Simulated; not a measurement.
# Ti3SiO8: the cell at several levels of theory, part 2 of 3

The system is Ti3SiO8 (tetragonal host), a generated structure that needn't be the ground state.

Plane waves.

### Step 3. Relaxation with r2SCAN

It starts from the cell of step 2.

File input.yaml:

```yaml
crystal:
  lattice:
    - [3.6745056079, 0.0, 0.0]
    - [0.0, 5.8924326335, 0.0]
    - [0.0, 0.0, 6.745408179]
  atoms:
    - { symbol: Ti, position: [0.0, 0.0, 0.0718440801] }
    - { symbol: Ti, position: [0.5, 0.2526601923, 0.4119597301] }
    - { symbol: O, position: [0.5, 0.0, 0.5682081926] }
    - { symbol: O, position: [0.5, 0.0, 0.1765784366] }
    - { symbol: O, position: [0.0, 0.2748755404, 0.3140439355] }
    - { symbol: O, position: [0.0, 0.2719842031, 0.9455464147] }
    - { symbol: Si, position: [0.0, 0.5, 0.1021486006] }
    - { symbol: Ti, position: [0.5, 0.7473398077, 0.4119597301] }
    - { symbol: O, position: [0.5, 0.5, 0.5709682141] }
    - { symbol: O, position: [0.5, 0.5, 0.1671523155] }
    - { symbol: O, position: [0.0, 0.7251244596, 0.3140439355] }
    - { symbol: O, position: [0.0, 0.7280157969, 0.9455464147] }
kpoints:
  mp_grid: { grid: [6, 4, 4] }
hamiltonian:
  xc: r2scan
scf:
  occupations: { method: fermi_dirac, width: 0.02 }
relax:
  f_tol: 0.005
  cell: {}
```

What it wrote:

```text
Engine: dft, x86_64-unknown-linux-gnu
Pseudopotentials: kind: paw
Pseudopotential: Ti, paw, valence charge 12, recommended cutoff 500 eV (meta_gga), Ti.paw
Pseudopotential: O, paw, valence charge 6, recommended cutoff 500 eV (meta_gga), O.paw
Pseudopotential: Si, paw, valence charge 4, recommended cutoff 500 eV (meta_gga), Si.paw
Functional definition: r2SCAN
  parameter k0 = 0.174
  parameter k1 = 0.065
  parameter a1 = 4.9479
  exchange = r2scan_x(k0 = k0, k1 = k1, a1 = a1)
  correlation = r2scan_c
Crystal: 12 atoms, lattice volume = 146.050 Å³
Basis set: ecut = 500 eV, 3713 PW (Γ), exchange–correlation on 108×180×200 points (64 copies of the dense FFT grid, shifted against one another)
Bands: 56, of which v1, the nominal top of the filled ones, is band 44 counted from 1 (43 counted from 0)
Symmetry: 4 space group operations
Space group: Pmm2 (ITA 25), of the structure as read, at distance tolerance 5.3e-5 Å
k-points: 36 of 96 (time reversal used)
Non-local potential: Ti, projectors of the file, l = 0: 3, l = 1: 2, l = 2: 3, l = 3: 1
Non-local potential: O, projectors of the file, l = 0: 2, l = 1: 2, l = 2: 1
Non-local potential: Si, projectors of the file, l = 0: 2, l = 1: 2, l = 2: 2
PAW form: soft (Blöchl's): semilocal exchange-correlation on the pseudo side does not see the compensation charge
PAW frozen core: Ti, regenerated for the run's functional (the file was generated under x = pbe(κ = 0.804, μ = 0.2195149727645171), c = pbe(β = 0.06672455060314922))
PAW frozen core: O, regenerated for the run's functional (the file was generated under x = pbe(κ = 0.804, μ = 0.2195149727645171), c = pbe(β = 0.06672455060314922))
PAW frozen core: Si, regenerated for the run's functional (the file was generated under x = pbe(κ = 0.804, μ = 0.2195149727645171), c = pbe(β = 0.06672455060314922))
PAW one-centre angular grid: Ti, 590 points (default); XC on 160 Gauss nodes
PAW one-centre angular grid: O, 302 points (default); XC on 160 Gauss nodes
PAW one-centre angular grid: Si, 302 points (default); XC on 160 Gauss nodes
Initial density: superposition of atomic densities (neutral atoms: chi_scale 0, normalization atom), corrected by the library's trained network
Initial wavefunctions: pseudopotential atomic-orbital guess
Functional: x = r2scan, c = r2scan; τ floored in thin density (d = 2e-4 eV/Å³)
SCF iter   1: F=—  HF=-12716.689432 eV  |F-HF|=—  |Δ(HF+E_count)|=         —  Δρ=2.29e-2  dr2=1.01e0  dr2_τ=7.98e-1  ethr=1.77e-3  ⟨swp⟩=6.9  Hψ=7928  notcnv=0
preconditioner: auto → Resta (q_TF=auto, 2.507 Å⁻¹)  ε∞=5.5  [insulator: Δε(μ)=3.850 eV  Ē_g=11.601 eV  σ=0.020 eV  W_gap=1.00  n_scr=38 (ndim 8)  ℏωp=24.6 eV  f_vac=0.178  D(μ)=0.00/eV (n_scr^D=0)  ε∞_Penn≈5.5]
SCF iter   2: F=—  HF=-12716.878542 eV  |F-HF|=—  |Δ(HF+E_count)|=   1.89e-1  Δρ=1.34e-2  dr2=1.78e-1  dr2_τ=5.82e-2  ethr=1.15e-3  ⟨swp⟩=2.4  Hψ=3565  notcnv=0  defer=137
SCF iter   3: F=—  HF=-12716.858191 eV  |F-HF|=—  |Δ(HF+E_count)|=   2.04e-2  Δρ=4.33e-3  dr2=2.21e-2  dr2_τ=1.42e-3  ethr=2.03e-4  ⟨swp⟩=2.1  Hψ=3130  notcnv=0  defer=29
automatic band count: iteration 3 solves 53 bands in place of 56: the levels show a gap, and the empty bands left out lie too high to hold charge; the band table lists the bands solved (type scf.n_extra_bands for more)
SCF iter   4: F=—  HF=-12716.857560 eV  |F-HF|=—  |Δ(HF+E_count)|=   6.30e-4  Δρ=1.57e-3  dr2=3.03e-3  dr2_τ=5.12e-4  ethr=2.51e-5  ⟨swp⟩=2.0  Hψ=3029  notcnv=0  defer=29
SCF iter   5: F=—  HF=-12716.857604 eV  |F-HF|=—  |Δ(HF+E_count)|=   4.35e-5  Δρ=4.28e-4  dr2=3.07e-4  dr2_τ=4.18e-5  ethr=3.45e-6  ⟨swp⟩=2.0  Hψ=3126  notcnv=0  defer=29
SCF iter   6: F=—  HF=-12716.856632 eV  |F-HF|=—  |Δ(HF+E_count)|=   9.71e-4  Δρ=1.90e-4  dr2=7.82e-5  dr2_τ=5.31e-6  ethr=3.49e-7  ⟨swp⟩=2.0  Hψ=2786  notcnv=0  defer=29
SCF iter   7: F=—  HF=-12716.857098 eV  |F-HF|=—  |Δ(HF+E_count)|=   4.65e-4  Δρ=1.54e-4  dr2=3.85e-5  dr2_τ=3.79e-6  ethr=8.89e-8  ⟨swp⟩=2.0  Hψ=2834  notcnv=0  defer=29
SCF iter   8: F=—  HF=-12716.857094 eV  |F-HF|=—  |Δ(HF+E_count)|=   3.33e-6  Δρ=3.57e-5  dr2=3.22e-6  dr2_τ=2.13e-7  ethr=4.37e-8  ⟨swp⟩=2.0  Hψ=2767  notcnv=0  defer=29
SCF iter   9: F=—  HF=-12716.857096 eV  |F-HF|=—  |Δ(HF+E_count)|=   1.42e-6  Δρ=2.95e-5  dr2=1.26e-6  dr2_τ=1.50e-7  ethr=3.65e-9  ⟨swp⟩=2.0  Hψ=2893  notcnv=0  defer=29
SCF iter  10: F=-12716.857096 eV  HF=-12716.857096 eV  |F-HF|=3.36e-8  |Δ(HF+E_count)|=   6.60e-8  Δρ=6.88e-6  dr2=6.89e-8  dr2_τ=7.57e-9  ethr=1.14e-10  ⟨swp⟩=3.3  Hψ=7872  notcnv=0
SCF 1 converged in 10 iterations: F = -12716.857096 eV  dr2 = 6.89e-8
relax step   1: F+E_penalty+E_count = -12716.85709575 eV  Δ(F+E_penalty+E_count) = +0.000e0 eV  max|allowed force component| = 3.934e-1 eV/Å  Δτ_max = 0.0000 Å  P = -4.751 GPa  Ω = 146.050 Å³  (10 SCF iters, dr2 threshold 1.00e-7 eV, accepted)
[... from here on, the SCF cycles and remarks between the steps are left out ...]
relax step   2: F+E_penalty+E_count = -12716.94643789 eV  Δ(F+E_penalty+E_count) = -8.934e-2 eV  max|allowed force component| = 1.723e-1 eV/Å  Δτ_max = 0.0787 Å  P = -1.688 GPa  Ω = 138.780 Å³  energy of the carried Pulay correction = +4.444e-3 eV  (9 SCF iters, dr2 threshold 1.20e-6 eV, accepted)
relax step   3: F+E_penalty+E_count = -12716.99084623 eV  Δ(F+E_penalty+E_count) = -4.441e-2 eV  max|allowed force component| = 2.232e-1 eV/Å  Δτ_max = 0.1073 Å  P = +1.557 GPa  Ω = 130.802 Å³  energy of the carried Pulay correction = +9.590e-3 eV  (9 SCF iters, dr2 threshold 1.20e-6 eV, accepted)
relax step   4: F+E_penalty+E_count = -12716.99744352 eV  Δ(F+E_penalty+E_count) = -6.597e-3 eV  max|allowed force component| = 1.243e-1 eV/Å  Δτ_max = 0.0226 Å  P = +1.037 GPa  Ω = 130.076 Å³  energy of the carried Pulay correction = +1.007e-2 eV  (7 SCF iters, dr2 threshold 1.20e-6 eV, accepted)
relax step   5: F+E_penalty+E_count = -12717.00199819 eV  Δ(F+E_penalty+E_count) = -4.555e-3 eV  max|allowed force component| = 3.598e-2 eV/Å  Δτ_max = 0.0249 Å  P = -0.044 GPa  Ω = 129.576 Å³  energy of the carried Pulay correction = +1.041e-2 eV  (7 SCF iters, dr2 threshold 1.20e-6 eV, accepted)
relax step   6: F+E_penalty+E_count = -12717.00230903 eV  Δ(F+E_penalty+E_count) = -3.108e-4 eV  max|allowed force component| = 1.698e-2 eV/Å  Δτ_max = 0.0056 Å  P = +0.012 GPa  Ω = 129.272 Å³  energy of the carried Pulay correction = +1.061e-2 eV  (7 SCF iters, dr2 threshold 8.09e-8 eV, accepted)
relax step   7: F+E_penalty+E_count = -12717.00233883 eV  Δ(F+E_penalty+E_count) = -2.980e-5 eV  max|allowed force component| = 1.195e-2 eV/Å  Δτ_max = 0.0014 Å  P = -0.007 GPa  Ω = 129.254 Å³  energy of the carried Pulay correction = +1.062e-2 eV  (7 SCF iters, dr2 threshold 1.80e-8 eV, accepted)
relax step   8: F+E_penalty+E_count = -12717.00233518 eV  Δ(F+E_penalty+E_count) = +3.649e-6 eV  max|allowed force component| = 4.904e-3 eV/Å  Δτ_max = 0.0010 Å  P = -0.001 GPa  Ω = 129.290 Å³  energy of the carried Pulay correction = +1.060e-2 eV  (6 SCF iters, dr2 threshold 8.92e-9 eV, accepted)
relax step   9: F+E_penalty+E_count = -12716.98991123 eV  Δ(F+E_penalty+E_count) = +1.242e-2 eV  max|allowed force component| = 5.161e-3 eV/Å  Δτ_max = 0.0000 Å  P = +0.036 GPa  Ω = 129.290 Å³  stress off target by 5.51e-2 GPa  SCF on the basis re-selected at this cell (its energy is not comparable with the rows above)  (8 SCF iters)
relax step  10: F+E_penalty+E_count = -12716.98986776 eV  Δ(F+E_penalty+E_count) = +4.347e-5 eV  max|allowed force component| = 1.536e-3 eV/Å  Δτ_max = 0.0010 Å  P = -0.005 GPa  Ω = 129.356 Å³  energy of the carried Pulay correction = -4.696e-5 eV  (6 SCF iters, dr2 threshold 7.58e-9 eV, accepted)
relax step  11: F+E_penalty+E_count = -12716.98992062 eV  Δ(F+E_penalty+E_count) = -5.286e-5 eV  max|allowed force component| = 1.525e-3 eV/Å  Δτ_max = 0.0000 Å  P = -0.005 GPa  Ω = 129.356 Å³  stress off target by 1.43e-2 GPa  SCF on the basis re-selected at this cell (its energy is not comparable with the rows above)  (5 SCF iters)
basis re-selected at this cell: Δ(F+E_penalty+E_count) = -5.286e-5 eV, ΔP = -0.000 GPa vs the last step (what re-selecting the basis moved, of the pressure what is left beyond the Pulay correction that the steps carried, after the strain that the cell walked since its last selection, with what the two solves' SCF thresholds leave and, on support functions, any second-order correction that the steps lacked; it is no measure of the basis error at this ecutwfc). This SCF's stress stands 1.43e-2 GPa from its target on what of the cell is left free (relax.cell.stress_tol is 5.00e-2 GPa) and its largest allowed force component is 1.52e-3 eV/Å (relax.f_tol is 5.00e-3 eV/Å): within both
SCF converged after 5 iterations
Free energy (F): -12716.989921 eV
Harris-Foulkes:  -12716.989921 eV  (|F-HF|=9.46e-11)
Internal energy: -12716.989921 eV  (E = F + TS)
E sigma→0 (E₀):  -12716.989921 eV
Fermi energy:    8.452821 eV
--- Per-component energies (eV) ---
  E_band       = -764.946920
  E_kinetic    = 2286.135101
  E_local      = -6540.111132  (includes V_loc(G=0)·N_el)
  E_nonlocal   = 406.546188
  E_hartree    = 2566.046279
  E_xc         = -924.826495
  E_vxc        = -1306.009728  (∫ρ·V_xc dr)
  E_paw        = -4964.053757  (= ΣΔE_a)
  E_vpaw       = -829.025517  (= ΣTr[D̂ρ^β])
  E_aug_tail   = 0.008566  (compensation charges beyond the density's cutoff)
  E_vtau       = 85.416790  (kinetic-family band-sum trace: ∫τ·v_τ [+ j·A + Jᵃ·Aᵃ] dr)
  E_ewald      = -5545.642339
  E_core_change = -1.092332  (= ΣΔE_core)
  E_smearing   = -0.000000  (= −TS)
  E_closure    = 0.000000  (closes the sum)
  Σ components = -12716.989921   (vs F -12716.989921, Δ=0.00e0)
--- Forces (eV/Å), atoms counted from 1 ---
  atom   1  Ti     0.00000000     0.00000000    -0.00036736
  atom   2  Ti     0.00000000     0.00082933    -0.00086456
  atom   3  O      0.00000000     0.00000000     0.00088976
  atom   4  O      0.00000000     0.00000000     0.00058526
  atom   5  O      0.00000000     0.00031121     0.00011182
  atom   6  O      0.00000000     0.00152467    -0.00002382
  atom   7  Si     0.00000000     0.00000000    -0.00014097
  atom   8  Ti     0.00000000    -0.00082933    -0.00086456
  atom   9  O      0.00000000     0.00000000     0.00116857
  atom  10  O      0.00000000     0.00000000    -0.00052688
  atom  11  O      0.00000000    -0.00031121     0.00011182
  atom  12  O      0.00000000    -0.00152467    -0.00002382
  max |Σ_I F_I| component: 5.53e-5 eV/Å
--- Stress (GPa, compression-positive) ---
       -0.000590       0.000000       0.000000
        0.000000      -0.014278       0.000000
        0.000000       0.000000      -0.000183
  P = ⅓ Tr σ = -0.0050 GPa (-0.050 kbar)
--- Band table (eV; the first three rows and the last of 36) ---
  k-point 0: bands = ["-51.4556", "-51.4064", "-51.3085", "-27.0708", "-26.7584", "-26.6559", "-26.6361", "-26.6149", "-26.5857", "-26.5505", "-26.4912", "-26.4758", "-13.2230", "-11.6392", "-11.2704", "-10.9969", "-10.6021", "-10.3660", "-10.1709", "-10.0571", "0.7431", "1.1838", "1.4999", "2.0346", "2.3700", "2.9298", "3.1020", "3.2075", "3.4327", "3.6430", "4.4309", "4.5252", "4.5766", "4.7643", "5.1538", "5.1550", "5.4183", "5.5381", "5.7257", "5.7381", "6.1061", "6.2697", "6.5776", "6.6757", "10.3737", "10.7605", "11.0728", "11.2951", "11.3702", "11.5300", "11.8250", "12.1855", "12.6050", "12.8204", "12.8692", "12.9562"]
[... 3 lines left out ...]
--- Relaxed structure (9 steps of the walk, 9 accepted, 2 SCFs on fresh bases) ---
  F+E_penalty+E_count = -12716.98992062 eV   max|allowed force component| = 1.525e-3 eV/Å   (the final SCF, on the basis selected at the relaxed cell)
  cell:  # Å, volume = 129.3556 Å³
    - [3.638792565268398, 0.0, 0.0]
    - [0.0, 5.878177896475351, 0.0]
    - [0.0, 0.0, 6.04762888227831]
  atoms:
    - { symbol: Ti, position: [6.142184539673764e-37, 1.820824210625143e-20, 0.050796167337992804] }
    - { symbol: Ti, position: [0.5000000000000001, 0.25269015671056766, 0.4296405313976438] }
    - { symbol: O, position: [0.5000000000000001, 1.820824210625143e-20, 0.6033698335137463] }
    - { symbol: O, position: [0.5000000000000001, 1.820824210625143e-20, 0.16965814731232154] }
    - { symbol: O, position: [4.094789693115842e-37, 0.27482485381389504, 0.3195932417793031] }
    - { symbol: O, position: [6.142184539673764e-37, 0.2735841768527557, 0.9142962025497674] }
    - { symbol: Si, position: [6.142184539673764e-37, 0.5000000000000001, 0.0877580710934001] }
    - { symbol: Ti, position: [0.5000000000000001, 0.7473098432894327, 0.4296405313976438] }
    - { symbol: O, position: [0.5000000000000001, 0.5000000000000001, 0.602775453927244] }
    - { symbol: O, position: [0.5000000000000001, 0.5000000000000001, 0.15858237546186707] }
    - { symbol: O, position: [4.094789693115842e-37, 0.7251751461861052, 0.3195932417793031] }
    - { symbol: O, position: [6.142184539673764e-37, 0.7264158231472443, 0.9142962025497674] }
```

It took 34 s on 1 × NVIDIA H100 80GB HBM3 with 2 threads of AMD EPYC 7R13 (Zen 3), shared host; peak host memory 1.2 GiB.

Step by step:

```csv
step,energy change (meV/atom),largest force (eV/Å),pressure (GPa),volume (Å³/atom)
1,0.0,0.3934,-4.75,12.171
2,-7.4,0.1723,-1.69,11.565
3,-11.1,0.2232,1.56,10.900
4,-11.7,0.1243,1.04,10.840
5,-12.1,0.0360,-0.04,10.798
6,-12.1,0.0170,0.01,10.773
7,-12.1,0.0119,-0.01,10.771
8,-12.1,0.0049,0.00,10.774
9,-11.1,0.0052,0.04,10.774
10,-11.1,0.0015,0.00,10.780
11,-11.1,0.0015,-0.01,10.780
```

Step 9 solves the same cell on a plane-wave basis chosen anew, so the energy can jump there without a move.

The table lists every geometry solved, with passes on a fresh basis, whose energies don't compare exactly with the rows above.

|  | before | after | change |
| --- | --- | --- | --- |
| a (Å) | 3.675 | 3.639 | -0.97 % |
| b (Å) | 5.892 | 5.878 | -0.24 % |
| c (Å) | 6.745 | 6.048 | -10.34 % |
| volume (Å³/atom) | 12.171 | 10.780 | -11.43 % |
| shortest distance (Å) | 1.709 | 1.695 | -0.85 % |
| space group | Pmm2 | Pmm2 | same |

(Continued in part 3 of 3.)
